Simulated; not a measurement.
# TiSiB4: elastic constants, part 2 of 4

This session takes TiSiB4 and sets out to find the equilibrium cell, relax to small forces and stress and get the elastic tensor.

DFT PBEsol, scalar-relativistic, plane waves, PAW. Earlier steps stand in the parts before. The cell was made up by rule, so the compound may not exist in this form.

### 4 Full relaxation

Input file input.yaml:

```yaml
crystal:
  lattice:
    - [2.9835129085, 0.0, 0.0]
    - [-1.4917564542, 2.5837979713, 0.0]
    - [0.0, 0.0, 6.8041968954]
  atoms:
    - { symbol: Ti, position: [0.0, 0.0, 0.0] }
    - { symbol: Si, position: [0.0, 0.0, 0.5] }
    - { symbol: B, position: [0.3333333333, 0.6666666667, 0.7600883183] }
    - { symbol: B, position: [0.3333333333, 0.6666666667, 0.2399116817] }
    - { symbol: B, position: [0.6666666667, 0.3333333333, 0.7600883183] }
    - { symbol: B, position: [0.6666666667, 0.3333333333, 0.2399116817] }
basis:
  ecutwfc: 420
kpoints:
  mp_grid: { grid: [15, 15, 6] }
hamiltonian:
  xc: pbesol
scf:
  occupations: { method: gaussian, width: 0.1 }
output:
  forces: true
  stress: true
  eigenvalues: true
relax:
  adjacent_minimum: "off"
  f_tol: 0.005
  max_steps: 80
  cell: { stress_tol: 0.05 }
```

Run with:

```bash
$ dft run input.yaml --threads 1 --pin off --max-ram 1228MiB --backend cpu --events-out ev --progress --plain --runs-dir out
```

Output:

```text
Warning: RAYON_NUM_THREADS=1 ignored (pool sized by the plan → 1); use --threads N
Engine: dft, aarch64-unknown-linux-gnu
Pseudopotentials: kind: paw
Pseudopotential: Ti, paw, valence charge 12, recommended cutoff 420 eV (normal), Ti.paw
Pseudopotential: Si, paw, valence charge 4, recommended cutoff 420 eV (normal), Si.paw
Pseudopotential: B, paw, valence charge 3, recommended cutoff 420 eV (normal), B.paw
Functional definition: PBEsol
  exchange = pbesol_x
  correlation = pbesol_c
Crystal: 6 atoms, lattice volume = 52.452 Å³
Basis set: ecut = 420 eV, 1007 PW (Γ), exchange–correlation on 40×40×96 points (8 copies of the dense FFT grid, shifted against one another)
Bands: 20, of which v1, the nominal top of the filled ones, is band 14 counted from 1 (13 counted from 0)
Symmetry: 24 space group operations
Space group: P6/mmm (ITA 191), of the structure as read, at distance tolerance 3.7e-5 Å
k-points: 108 of 1350
Non-local potential: Ti, projectors of the file, l = 0: 3, l = 1: 2, l = 2: 3, l = 3: 1
Non-local potential: Si, projectors of the file, l = 0: 2, l = 1: 2, l = 2: 2
Non-local potential: B, projectors of the file, l = 0: 2, l = 1: 2, l = 2: 1
PAW form: soft (Blöchl's): semilocal exchange-correlation on the pseudo side does not see the compensation charge
PAW frozen core: Ti, regenerated for the run's functional, and the local potential with it (the file was generated under x = pbe(κ = 0.804, μ = 0.2195149727645171), c = pbe(β = 0.06672455060314922))
PAW frozen core: Si, regenerated for the run's functional, and the local potential with it (the file was generated under x = pbe(κ = 0.804, μ = 0.2195149727645171), c = pbe(β = 0.06672455060314922))
PAW frozen core: B, regenerated for the run's functional, and the local potential with it (the file was generated under x = pbe(κ = 0.804, μ = 0.2195149727645171), c = pbe(β = 0.06672455060314922))
PAW one-centre angular grid: Ti, 590 points (default); XC on 64 Gauss nodes
PAW one-centre angular grid: Si, 110 points (default); XC on 64 Gauss nodes
PAW one-centre angular grid: B, 110 points (default); XC on 64 Gauss nodes
Initial density: superposition of atomic densities (neutral atoms: chi_scale 0, normalization atom), corrected by the library's trained network
Initial wavefunctions: pseudopotential atomic-orbital guess
Functional: x = pbesol(κ = 0.804, μ = 0.12345679012345678), c = pbesol(β = 0.046)
SCF iter   1: F=—  HF=-3707.761384 eV  |F-HF|=—  |Δ(HF+E_count)|=         —  Δρ=6.28e-3  dr2=4.26e-2  ethr=1.77e-3  ⟨swp⟩=5.2  Hψ=10929  notcnv=0  defer=2
preconditioner: auto → Kerker (q_TF=auto, 2.457 Å⁻¹)  [metal: Δε(μ)=0.043 eV  Ē_g=8.575 eV  σ=0.100 eV  W_gap=0.24  n_scr=10 (ndim 8)  ℏωp=22.9 eV  f_vac=0.000  D(μ)=0.49/eV (n_scr^D=2)]
SCF iter   2: F=—  HF=-3707.754973 eV  |F-HF|=—  |Δ(HF+E_count)|=   6.41e-3  Δρ=3.58e-3  dr2=1.61e-2  ethr=1.52e-4  ⟨swp⟩=1.0  Hψ=3026  notcnv=0  defer=5
SCF iter   3: F=—  HF=-3707.751801 eV  |F-HF|=—  |Δ(HF+E_count)|=   3.17e-3  Δρ=4.14e-4  dr2=2.46e-4  ethr=5.76e-5  ⟨swp⟩=2.6  Hψ=3069  notcnv=0  defer=5
SCF iter   4: F=—  HF=-3707.751764 eV  |F-HF|=—  |Δ(HF+E_count)|=   3.69e-5  Δρ=8.13e-5  dr2=4.66e-6  ethr=8.80e-7  ⟨swp⟩=2.1  Hψ=2498  notcnv=0  defer=5
SCF iter   5: F=—  HF=-3707.751737 eV  |F-HF|=—  |Δ(HF+E_count)|=   2.71e-5  Δρ=1.80e-5  dr2=6.08e-7  ethr=1.66e-8  ⟨swp⟩=2.8  Hψ=3132  notcnv=0  defer=5
SCF iter   6: F=-3707.751737 eV  HF=-3707.751737 eV  |F-HF|=3.21e-9  |Δ(HF+E_count)|=   1.23e-7  Δρ=3.15e-6  dr2=5.94e-9  ethr=3.57e-10  ⟨swp⟩=8.1  Hψ=8789  notcnv=0
SCF 1 converged in 6 iterations: F = -3707.751737 eV  dr2 = 5.94e-9
relax step   1: F+E_penalty+E_count = -3707.75173696 eV  Δ(F+E_penalty+E_count) = +0.000e0 eV  max|allowed force component| = 2.997e-3 eV/Å  Δτ_max = 0.0000 Å  P = -0.050 GPa  Ω = 52.452 Å³  (6 SCF iters, dr2 threshold 1.00e-7 eV, accepted)
Crystal: 6 atoms, lattice volume = 52.441 Å³
Initial density: handed on by an earlier stage of this run
Initial wavefunctions: those handed on with the density
iter 1 solved again at ethr=6.88e-9 eV; its pass at ethr=3.10e-3 eV (dr2=1.93e-6 eV) is discarded
SCF iter   1: F=—  HF=-3707.751783 eV  |F-HF|=—  |Δ(HF+E_count)|=         —  Δρ=5.29e-5  dr2=1.91e-6  ethr=6.88e-9  ⟨swp⟩=2.3  Hψ=10963  notcnv=0
preconditioner: auto → Kerker (q_TF=auto, 2.457 Å⁻¹)  [metal: Δε(μ)=0.086 eV  Ē_g=8.604 eV  σ=0.100 eV  W_gap=0.42  n_scr=10 (ndim 8)  ℏωp=22.9 eV  f_vac=0.000  D(μ)=0.51/eV (n_scr^D=2)]
SCF iter   2: F=—  HF=-3707.751758 eV  |F-HF|=—  |Δ(HF+E_count)|=   2.54e-5  Δρ=3.12e-5  dr2=7.08e-7  ethr=6.83e-9  ⟨swp⟩=1.0  Hψ=2160  notcnv=0
iter 3 did not close the SCF: its close was put off for the readings that it lacked (scf_convergence_deferred on its scf_iter line)
SCF iter   3: F=-3707.751758 eV  HF=-3707.751758 eV  |F-HF|=1.84e-9  |Δ(HF+E_count)|=   2.17e-7  Δρ=2.64e-6  dr2=3.49e-9  ethr=2.53e-9  ⟨swp⟩=2.1  Hψ=3022  notcnv=0
iter 4 did not close the SCF: its close was put off for the readings that it lacked (scf_convergence_deferred on its scf_iter line)
SCF iter   4: F=-3707.751758 eV  HF=-3707.751758 eV  |F-HF|=9.64e-11  |Δ(HF+E_count)|=   1.04e-9  Δρ=5.28e-7  dr2=1.60e-10  ethr=1.25e-11  ⟨swp⟩=2.1  Hψ=3156  notcnv=0
iter 5 did not close the SCF: its close was put off for the readings that it lacked (scf_convergence_deferred on its scf_iter line)
SCF iter   5: F=-3707.751758 eV  HF=-3707.751758 eV  |F-HF|=2.27e-12  |Δ(HF+E_count)|=  4.41e-11  Δρ=1.03e-7  dr2=6.28e-12  ethr=1.00e-12  ⟨swp⟩=2.3  Hψ=3411  notcnv=0
SCF iter   6: F=-3707.751758 eV  HF=-3707.751758 eV  |F-HF|=1.36e-12  |Δ(HF+E_count)|=  2.27e-12  Δρ=2.42e-8  dr2=3.85e-13  ethr=1.00e-12  ⟨swp⟩=1.0  Hψ=4752  notcnv=0
SCF 2 converged in 6 iterations: F = -3707.751758 eV  dr2 = 3.85e-13
relax step   2: F+E_penalty+E_count = -3707.75175751 eV  Δ(F+E_penalty+E_count) = -2.055e-5 eV  max|allowed force component| = 2.075e-3 eV/Å  Δτ_max = 0.0003 Å  P = -0.025 GPa  Ω = 52.441 Å³  energy of the carried Pulay correction = +1.446e-5 eV  (6 SCF iters, dr2 threshold 1.11e-8 eV, accepted)
Initial wavefunctions: pseudopotential atomic-orbital guess (no wavefunctions were taken with the density)
iter 1 solved again at ethr=1.26e-7 eV; its pass at ethr=3.10e-3 eV (dr2=3.53e-5 eV) is discarded
SCF iter   1: F=—  HF=-3707.751755 eV  |F-HF|=—  |Δ(HF+E_count)|=         —  Δρ=1.06e-6  dr2=1.12e-10  ethr=1.26e-7  ⟨swp⟩=2.5  Hψ=15736  notcnv=0
eigensolver tolerance schedule: the retry pair's looser diagonalisation over-reported the residual by 315932.23 of it (diagonalisation noise at an unbounded share of the residual, at the tolerance the schedule requests for it); recorded, not acted on — ethr = c·dr2/N_el stays at c = 1.0e-1
SCF iter   2: F=—  HF=-3707.751735 eV  |F-HF|=—  |Δ(HF+E_count)|=   2.05e-5  Δρ=5.82e-7  dr2=3.17e-11  ethr=1.00e-12  ⟨swp⟩=3.4  Hψ=4857  notcnv=0
iter 3 did not close the SCF: its close was put off for the readings that it lacked (scf_convergence_deferred on its scf_iter line)
SCF iter   3: F=-3707.751735 eV  HF=-3707.751735 eV  |F-HF|=6.37e-12  |Δ(HF+E_count)|=  3.82e-11  Δρ=2.66e-7  dr2=8.23e-12  ethr=1.00e-12  ⟨swp⟩=1.0  Hψ=2160  notcnv=0
iter 4 did not close the SCF: its close was put off for the readings that it lacked (scf_convergence_deferred on its scf_iter line)
SCF iter   4: F=-3707.751735 eV  HF=-3707.751735 eV  |F-HF|=1.82e-12  |Δ(HF+E_count)|=  8.19e-12  Δρ=2.23e-8  dr2=1.75e-13  ethr=1.00e-12  ⟨swp⟩=1.0  Hψ=2160  notcnv=0
iter 5 did not close the SCF: its close was put off for the readings that it lacked (scf_convergence_deferred on its scf_iter line)
SCF iter   5: F=-3707.751735 eV  HF=-3707.751735 eV  |F-HF|=9.09e-13  |Δ(HF+E_count)|=  9.09e-13  Δρ=1.37e-8  dr2=5.44e-14  ethr=1.00e-12  ⟨swp⟩=1.0  Hψ=2160  notcnv=0
iter 6 did not close the SCF: its close was put off for the readings that it lacked (scf_convergence_deferred on its scf_iter line)
SCF iter   6: F=-3707.751735 eV  HF=-3707.751735 eV  |F-HF|=4.55e-13  |Δ(HF+E_count)|=  9.09e-13  Δρ=6.12e-9  dr2=9.04e-15  ethr=1.00e-12  ⟨swp⟩=1.0  Hψ=2160  notcnv=0
SCF iter   7: F=-3707.751735 eV  HF=-3707.751735 eV  |F-HF|=1.82e-12  |Δ(HF+E_count)|=  4.55e-13  Δρ=2.33e-9  dr2=1.29e-15  ethr=1.00e-12  ⟨swp⟩=1.7  Hψ=5918  notcnv=0
SCF 3 converged in 7 iterations: F = -3707.751735 eV  dr2 = 1.29e-15
relax step   3: F+E_penalty+E_count = -3707.75173453 eV  Δ(F+E_penalty+E_count) = +2.298e-5 eV  max|allowed force component| = 2.071e-3 eV/Å  Δτ_max = 0.0000 Å  P = -0.025 GPa  Ω = 52.441 Å³  stress off target by 3.40e-2 GPa  SCF on the basis re-selected at this cell (its energy is not comparable with the rows above)  (7 SCF iters)
basis re-selected at this cell: Δ(F+E_penalty+E_count) = +2.298e-5 eV, ΔP = -0.000 GPa vs the last step (what re-selecting the basis moved, of the pressure what is left beyond the Pulay correction that the steps carried, after the strain that the cell walked since its last selection, with what the two solves' SCF thresholds leave and, on support functions, any second-order correction that the steps lacked; it is no measure of the basis error at this ecutwfc). This SCF's stress stands 3.40e-2 GPa from its target on what of the cell is left free (relax.cell.stress_tol is 5.00e-2 GPa) and its largest allowed force component is 2.07e-3 eV/Å (relax.f_tol is 5.00e-3 eV/Å): within both
SCF converged after 7 iterations
Free energy (F): -3707.751735 eV
Harris-Foulkes:  -3707.751735 eV  (|F-HF|=1.82e-12)
Internal energy: -3707.749183 eV  (E = F + TS)
E sigma→0 (E₀):  -3707.750459 eV
Entropy (-TS):   -0.002551 eV (-0.425 meV/atom)
Fermi energy:    13.144191 eV
--- Per-component energies (eV) ---
  E_band       = -57.839946
  E_kinetic    = 516.656615
  E_local      = -1318.805792  (includes V_loc(G=0)·N_el)
  E_nonlocal   = 79.246383
  E_hartree    = 587.922824
  E_xc         = -284.904598
  E_vxc        = -327.986141  (∫ρ·V_xc dr)
  E_paw        = -1822.305804  (= ΣΔE_a)
  E_vpaw       = -182.796742  (= ΣTr[D̂ρ^β])
  E_aug_tail   = 0.000083  (compensation charges beyond the density's cutoff)
  E_ewald      = -1465.788683
  E_core_change = 0.229789  (= ΣΔE_core)
  E_smearing   = -0.002551  (= −TS)
  E_closure    = 0.000000  (closes the sum)
  Σ components = -3707.751735   (vs F -3707.751735, Δ=0.00e0)
--- Forces (eV/Å), atoms counted from 1 ---
  atom   1  Ti    -0.00000000    -0.00000000     0.00000000
  atom   2  Si     0.00000000     0.00000000     0.00000000
  atom   3  B     -0.00000000    -0.00000000    -0.00207133
  atom   4  B     -0.00000000    -0.00000000     0.00207133
  atom   5  B      0.00000000     0.00000000    -0.00207133
  atom   6  B      0.00000000     0.00000000     0.00207133
  max |Σ_I F_I| component: 5.55e-17 eV/Å
--- Stress (GPa, compression-positive) ---
       -0.034006      -0.000000       0.000000
        0.000000      -0.034006       0.000000
        0.000000       0.000000      -0.008040
  P = ⅓ Tr σ = -0.0254 GPa (-0.254 kbar)
--- Band table (eV; the first three rows and the last of 108) ---
  k-point 0: bands = ["-43.2819", "-19.8225", "-19.4300", "-19.4300", "-1.9067", "0.4251", "3.2112", "8.7789", "10.7521", "11.3591", "11.3591", "12.8511", "12.8511", "14.0871", "14.0871", "15.4512", "15.4512", "15.8599", "17.1317", "17.1317"]
  k-point 1: bands = ["-43.2819", "-19.8225", "-19.4300", "-19.4300", "-1.8503", "0.2167", "3.5630", "8.0621", "11.3819", "11.3819", "11.4410", "12.7917", "12.7917", "14.0650", "14.0650", "15.5097", "15.5097", "15.7782", "17.2902", "17.2902"]
  k-point 2: bands = ["-43.2819", "-19.8226", "-19.4300", "-19.4300", "-1.7134", "-0.1615", "4.3804", "6.8855", "11.4325", "11.4325", "12.4608", "12.6732", "12.6732", "14.0231", "14.0231", "15.5457", "15.6230", "15.6230", "17.7201", "17.7201"]
  k-point 107: bands = ["-43.2062", "-19.7547", "-19.7547", "-19.7117", "4.1535", "4.1535", "4.6057", "5.1727", "5.1727", "5.5134", "9.2220", "9.2220", "11.1968", "11.1968", "11.6557", "15.5059", "16.8200", "16.8515", "16.8515", "16.9158"]
--- Relaxed structure (2 steps of the walk, 2 accepted, 1 SCFs on fresh bases) ---
  F+E_penalty+E_count = -3707.75173453 eV   max|allowed force component| = 2.071e-3 eV/Å   (the final SCF, on the basis selected at the relaxed cell)
  cell:  # Å, volume = 52.4405 Å³
    - [2.983436660026337, -2.886680229631575e-11, 1.0818392998372343e-20]
    - [-1.4917183299881693, 2.5837319381790387, -5.409196499095509e-21]
    - [2.4672417485689046e-20, 2.9173038367612533e-35, 6.8030374113457315]
  atoms:
    - { symbol: Ti, position: [7.164445433346602e-36, 1.5528900074908246e-36, 1.3278595906232557e-21] }
    - { symbol: Si, position: [-7.52316384526264e-37, 4.658670022223473e-36, 0.5] }
    - { symbol: B, position: [0.3333333333333334, 0.6666666666666669, 0.7600393851839577] }
    - { symbol: B, position: [0.3333333333333334, 0.6666666666666669, 0.23996061481604242] }
    - { symbol: B, position: [0.6666666666666666, 0.33333333333333337, 0.7600393851839577] }
    - { symbol: B, position: [0.6666666666666666, 0.33333333333333337, 0.23996061481604242] }
```

Wall time 41 s (1 thread of Arm Neoverse N1, shared host); peak memory 0.4 GiB.

Step by step:

| step | E - E(step 1) (eV/cell) | largest force component (eV/Å) | pressure (GPa) | volume (Å³) |
| --- | --- | --- | --- | --- |
| 1 | 0.0000 | 0.0030 | -0.05 | 52.45 |
| 2 | 0.0000 | 0.0021 | -0.02 | 52.44 |
| 3 | 0.0000 | 0.0021 | -0.03 | 52.44 |

Step 1 is the start. Step 3 repeats the geometry before it on a plane-wave basis chosen anew for that cell, so its energy need not be comparable with the rows above.

|  | before | after | change |
| --- | --- | --- | --- |
| a (Å) | 2.984 | 2.983 | 0.0 % |
| b (Å) | 2.984 | 2.983 | 0.0 % |
| c (Å) | 6.804 | 6.803 | 0.0 % |
| volume (Å³/atom) | 8.74 | 8.74 | 0.0 % |
| shortest distance (Å) | 1.723 | 1.722 | 0.0 % |
| space group (0.01 Å) | P6/mmm | P6/mmm | same |

The run keeps the 24 symmetry operations of the start, so it could not have lowered the symmetry.

The cell was built by a swap of Zr by Si in ZrTiB4; it need not be the stable form of this composition.

[end of part 2 of 4]
